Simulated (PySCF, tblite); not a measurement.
# C5H9PSi: geometry, infrared bands and NMR shifts

Wanted: the infrared bands and NMR shifts of C5H9PSi (`[SiH3]C1C=CPC=C1`), by calculation.

The runs use tblite 0.8.0 and PySCF 2.14.0, with density-fitted response routines of our own; the level of theory stands in each step. All values are computed, except where a source is named. Atoms are numbered from 0 throughout.

### Step 1. The molecule as given

16 atoms, charge 0, multiplicity 1; geometry from: force field or distance geometry start.

Bonds of the start (Å): Si0–C1 1.92, C1–C2 1.51, C2–C3 1.36, C3–P4 1.83, P4–C5 1.83, C5–C6 1.34, C6–C1 1.52, Si0–H7 1.49, Si0–H8 1.49, Si0–H9 1.48, C1–H10 1.11, C2–H11 1.09, C3–H12 1.09, P4–H13 1.41, C5–H14 1.10, C6–H15 1.10.

### Step 2. Geometry optimisation with GFN2-xTB

What the job is given:

```
{"job": {"kind": "relax", "xc": "GFN2-xTB", "basis": "xTB"}, "charge": 0, "multiplicity": 1}
Si     2.127300    -0.231100    -0.816000
C      0.660300    -0.319000     0.418000
C     -0.410400    -1.289100    -0.016500
C     -1.665700    -0.975500    -0.420300
P     -2.236800     0.755100    -0.541900
C     -1.027000     1.601900     0.535800
C      0.161100     1.050700     0.833800
H      1.699500     0.360200    -2.111200
H      3.216200     0.604800    -0.245900
H      2.660000    -1.593200    -1.051100
H      1.088100    -0.766500     1.338300
H     -0.153900    -2.344700     0.014300
H     -2.346900    -1.788700    -0.669400
H     -3.356500     0.720200     0.306500
H     -1.256100     2.598500     0.932100
H      0.833200     1.625400     1.482200
```

Started as:

```console
$ OMP_NUM_THREADS=1 python probes_run.py task.json out
```

One launch serves the whole session: the jobs run in the order shown.

The log of the run:

```text
step      E/eV     max force
  0    -529.90594    1.579
  1    -529.96565    1.064
  2    -530.00979    0.513
  3    -530.04956    0.498
  4    -530.07012    0.464
  5    -530.08502    0.282
  6    -530.08874    0.185
  7    -530.09200    0.158
  8    -530.09597    0.216
  9    -530.09973    0.190
 10    -530.10148    0.097
 11    -530.10260    0.087
 12    -530.10402    0.136
 13    -530.10597    0.162
 14    -530.10797    0.132
 15    -530.10956    0.089
 16    -530.11090    0.096
 17    -530.11251    0.136
 18    -530.11458    0.158
 19    -530.11666    0.143
 20    -530.11850    0.114
 21    -530.12046    0.120
 22    -530.12293    0.173
 23    -530.12583    0.182
 24    -530.12854    0.142
 25    -530.13047    0.125
 26    -530.13183    0.141
 27    -530.13317    0.147
 28    -530.13467    0.139
 29    -530.13625    0.126
 30    -530.13786    0.114
 31    -530.13941    0.120
 32    -530.14096    0.095
 33    -530.14263    0.094
 34    -530.14454    0.130
 35    -530.14689    0.159
 36    -530.14963    0.128
 37    -530.15237    0.161
 38    -530.15489    0.153
 39    -530.15692    0.102
 40    -530.15843    0.115
 41    -530.15982    0.132
 42    -530.16148    0.132
 43    -530.16367    0.169
 44    -530.16601    0.176
 45    -530.16875    0.205
 46    -530.17121    0.131
 47    -530.17449    0.147
 48    -530.17612    0.172
 49    -530.17800    0.134
 50    -530.17894    0.068
 51    -530.17937    0.048
 52    -530.17968    0.051
 53    -530.17992    0.050
 54    -530.18008    0.032
 55    -530.18020    0.025
 56    -530.18030    0.025
 57    -530.18037    0.026
 58    -530.18043    0.017
 59    -530.18047    0.016
 60    -530.18051    0.012
 61    -530.18052    0.007
```

Step by step: (not every step is listed)

```tsv
step	energy from step 0 (eV)	largest force (eV/Å)
0	0.0000	1.5793
1	-0.0597	1.0641
2	-0.1038	0.5126
3	-0.1436	0.4979
4	-0.1642	0.4642
5	-0.1791	0.2816
6	-0.1828	0.1850
7	-0.1861	0.1583
8	-0.1900	0.2159
12	-0.1981	0.1361
16	-0.2050	0.0956
20	-0.2126	0.1136
24	-0.2226	0.1416
28	-0.2287	0.1390
32	-0.2350	0.0949
36	-0.2437	0.1282
40	-0.2525	0.1155
44	-0.2601	0.1758
48	-0.2702	0.1722
52	-0.2737	0.0513
56	-0.2744	0.0254
57	-0.2744	0.0261
58	-0.2745	0.0172
59	-0.2745	0.0157
60	-0.2746	0.0124
61	-0.2746	0.0071
```

Distances of close pairs at the start and the end, largest changes first:

```tsv
bond	before (Å)	after (Å)	change (Å)
C2–C3	1.355	1.328	-0.028
Si0–H7	1.487	1.460	-0.027
C1–C6	1.516	1.490	-0.026
Si0–H8	1.486	1.464	-0.022
C1–C2	1.509	1.490	-0.019
Si0–H9	1.481	1.464	-0.017
P4–C5	1.828	1.812	-0.016
C5–C6	1.343	1.328	-0.016
```

The final coordinates are the input of the step that follows.

### Step 3. Harmonic vibrations with GFN2-xTB

What the job is given:

```
{"job": {"kind": "ir", "xc": "GFN2-xTB", "basis": "xTB"}, "charge": 0, "multiplicity": 1}
Si     1.890559    -0.133360    -0.916299
C      0.717159    -0.394686     0.588304
C     -0.372727    -1.333506     0.201225
C     -1.501375    -0.955091    -0.386420
P     -1.797571     0.766594    -0.868100
C     -0.889293     1.502605     0.516950
C      0.189561     0.925763     1.032507
H      1.117312     0.458576    -2.004049
H      2.971599     0.753876    -0.483335
H      2.424499    -1.443646    -1.292228
H      1.302233    -0.838385     1.398881
H     -0.206438    -2.375585     0.442674
H     -2.270119    -1.667558    -0.652842
H     -3.076141     0.872595    -0.289261
H     -1.241755     2.463622     0.866176
H      0.734899     1.407132     1.834404
```

The log of the run:

```text
mode    cm-1     km/mol
  1      77.4      2.15
  2     130.6      0.08
  3     158.1      0.89
  4     213.9      0.97
  5     357.1      0.05
  6     361.8      0.40
  7     422.5      1.10
  8     492.2      0.32
  9     526.0     39.93
 10     551.1     45.78
 11     634.3     61.03
 12     693.1     11.13
 13     700.4      0.88
 14     740.4      0.44
 15     753.3    125.92
 16     771.5    152.24
 17     774.1    145.55
 18     782.8    316.51
 19     801.6     21.34
 20     857.5      9.60
 21     859.9      3.60
 22     889.0      0.88
 23     890.1      5.81
 24     960.7     16.94
 25    1052.5     14.88
 26    1122.8     54.28
 27    1164.2     18.99
 28    1171.3      0.01
 29    1284.4      2.42
 30    1311.1      2.94
 31    1313.2     22.29
 32    1632.8     11.01
 33    1671.8     26.30
 34    2182.3    272.98
 35    2263.0    192.67
 36    2263.3    376.75
 37    2297.7    225.43
 38    2934.6     43.86
 39    3034.3     20.24
 40    3036.1     39.10
 41    3050.2     39.84
 42    3051.2     49.03
```

Which atoms move in the most intense modes:

```tsv
cm⁻¹	km/mol	atoms
753	125.9	H7 26 %, H8 21 %, H9 20 %
772	152.2	H7 58 %, H8 20 %, H9 18 %
774	145.6	H9 29 %, H8 26 %
783	316.5	H8 26 %, H9 26 %, Si0 13 %, H7 11 %
2182	273.0	H13 97 %
2263	192.7	H8 69 %, H9 29 %
2263	376.8	H9 68 %, H8 28 %
2298	225.4	H7 97 %
```

### Step 4. Shielding tensors: PBE0/pcSseg-1

The job, as its differences from that of step 3:

```diff
@@ -1,2 +1,2 @@
-{"job": {"kind": "ir", "xc": "GFN2-xTB", "basis": "xTB"}, "charge": 0, "multiplicity": 1}
+{"job": {"kind": "nmr", "xc": "PBE0", "basis": "pcSseg-1"}, "charge": 0, "multiplicity": 1}
 Si     1.890559    -0.133360    -0.916299
```

Method: GIAO PBE0/pcSseg-1 NMR shielding, non-relativistic, gas phase.

The log of the run:

```text
coarse grid: 14264 points
cycle   1  E = -826.1168939940  dE =  8.772e-01  |g| = 3.832e-01  |ddm| = 3.782e+00
cycle   2  E = -826.0992759109  dE =  1.762e-02  |g| = 4.593e-01  |ddm| = 8.872e-01
cycle   3  E = -826.1561285667  dE = -5.685e-02  |g| = 4.322e-02  |ddm| = 5.865e-01
cycle   4  E = -826.1566042109  dE = -4.756e-04  |g| = 1.422e-02  |ddm| = 8.819e-02
cycle   5  E = -826.1566246973  dE = -2.049e-05  |g| = 1.206e-02  |ddm| = 2.986e-02
cycle   6  E = -826.1566640250  dE = -3.933e-05  |g| = 1.010e-03  |ddm| = 1.180e-02
cycle   7  E = -826.1566642653  dE = -2.403e-07  |g| = 2.073e-04  |ddm| = 1.559e-03
final grid: 128240 points
cycle   8  E = -826.1997392090  dE = -2.489e-05  |g| = 7.328e-03  |ddm| = 3.061e-02
cycle   9  E = -826.1997273706  dE =  1.184e-05  |g| = 9.772e-03  |ddm| = 1.811e-02
cycle  10  E = -826.1997534169  dE = -2.605e-05  |g| = 1.095e-03  |ddm| = 1.197e-02
cycle  11  E = -826.1997536978  dE = -2.809e-07  |g| = 4.567e-04  |ddm| = 1.565e-03
cycle  12  E = -826.1997537518  dE = -5.402e-08  |g| = 4.917e-05  |ddm| = 4.756e-04
cycle  13  E = -826.1997537524  dE = -6.107e-10  |g| = 1.416e-05  |ddm| = 1.002e-04
converged SCF energy = -826.1997537524

GIAO shielding tensors (ppm)
atom      isotropic    diamagn.    paramagn.     s11        s22        s33       span
  0 Si     438.480     879.560    -441.080    420.181    433.890    461.370     41.188
  1 C      153.858     252.914     -99.056    131.860    163.708    166.007     34.147
  2 C       48.822     253.736    -204.914    -62.863     45.375    163.953    226.816
  3 C       59.849     261.097    -201.248    -44.593     58.301    165.839    210.431
  4 P      440.094     965.755    -525.661    341.687    467.162    511.433    169.746
  5 C       59.796     261.094    -201.297    -44.644     58.256    165.777    210.421
  6 C       48.811     253.735    -204.924    -62.913     45.416    163.929    226.842
  7 H       27.810      28.487      -0.676     22.565     29.186     31.679      9.114
  8 H       28.077      29.046      -0.970     24.587     25.908     33.735      9.148
  9 H       28.077      29.047      -0.970     24.588     25.909     33.735      9.147
 10 H       28.610      32.113      -3.503     24.754     26.798     34.277      9.523
 11 H       25.162      31.471      -6.308     22.256     26.082     27.149      4.893
 12 H       25.544      30.612      -5.068     23.184     26.491     26.958      3.774
 13 H       26.983      28.920      -1.937     22.177     24.997     33.775     11.597
 14 H       25.542      30.610      -5.068     23.180     26.492     26.955      3.775
 15 H       25.160      31.467      -6.308     22.256     26.076     27.147      4.891
```

Run time: 72 s. Hardware: 1 thread, shared host.

The references, computed at this level on geometries of the same kind, shield at (ppm): 1H TMS 31.72, 13C TMS 186.9, 29Si TMS 349.2, 31P H3PO4 318.4. Their shielding less the atom's gives the shift. The references are single molecules in the gas phase. Atoms listed in one row are averaged.

```tsv
atoms	environment	σ (ppm)	δ (ppm)	δ scaled to CDCl3
C2, C6	alkene CH	48.8	138.1	132.9
C3, C5	alkene CH	59.8	127.1	122.1
C1	allylic sp3 CH bonded to Si	153.9	33.1	30.4
H11, H15	hydrogen on an alkene CH	25.16	6.56	6.29
H12, H14	hydrogen on an alkene CH	25.54	6.17	5.93
H13	hydrogen on a phosphorus bonded to 2 C, in a 6-membered ring	26.98	4.73	–
H7, H8, H9	hydrogen on a silicon bonded to C	27.99	3.73	–
H10	hydrogen on an allylic sp3 CH bonded to Si	28.61	3.11	3.03
Si0	silicon bonded to C, 3 H	438.5	-89.3	–
P4	phosphorus bonded to 2 C, H, in a 6-membered ring	440.1	-121.7	–
```

The scaled column applies a straight-line fit of computed shieldings to shifts measured in CDCl3 (root-mean-square error 0.16 ppm for H, 1.9 ppm for C).

Charges from the same density, by scheme (e):

```tsv
atoms	Mulliken	IAO	Hirshfeld	ESP fit
Si0	0.55	0.61	0.31	0.32
C1	-0.53	-0.38	-0.11	0.20
C2, C6	-0.07	-0.14	-0.05	-0.31
C3, C5	-0.37	-0.37	-0.11	-0.17
P4	0.40	0.39	0.12	-0.16
```

Mayer bond orders: Si0–C1 0.83, C1–C2 1.03, C2–C3 1.88, C3–P4 0.97, P4–C5 0.97, C5–C6 1.88, C6–C1 1.03.

Ring of atoms C1, C2, C3, P4, C5, C6: NICS(0) -1.8, NICS(1) -2.9, NICS(1)zz -3.7 ppm.

### Step 5. Results

```
                                 quantity                             value
strongest single infrared mode (GFN2-xTB)             2263 cm⁻¹, 377 km/mol
             zero-point energy (GFN2-xTB)                     71.8 kcal/mol
   13C shifts against TMS (PBE0/pcSseg-1)            138.1, 127.1, 33.1 ppm
    1H shifts against TMS (PBE0/pcSseg-1)  6.56, 6.17, 4.73, 3.73, 3.11 ppm
  29Si shifts against TMS (PBE0/pcSseg-1)                         -89.3 ppm
 31P shifts against H3PO4 (PBE0/pcSseg-1)                        -121.7 ppm
```

What this shows: The optimisation took 61 steps and gained 0.275 eV; among the bonded pairs, C2–C3 (with another pair as far) changed most, from 1.355 to 1.328 Å. All 42 modes are real, so the xTB geometry is a minimum. GFN2-xTB is a fitted tight-binding method: band positions and strengths are rough. Its intensities can rank the bands wrongly. At PBE0/pcSseg-1: The largest span, 227 ppm, is at C2, C6, where the paramagnetic term is -205 ppm.
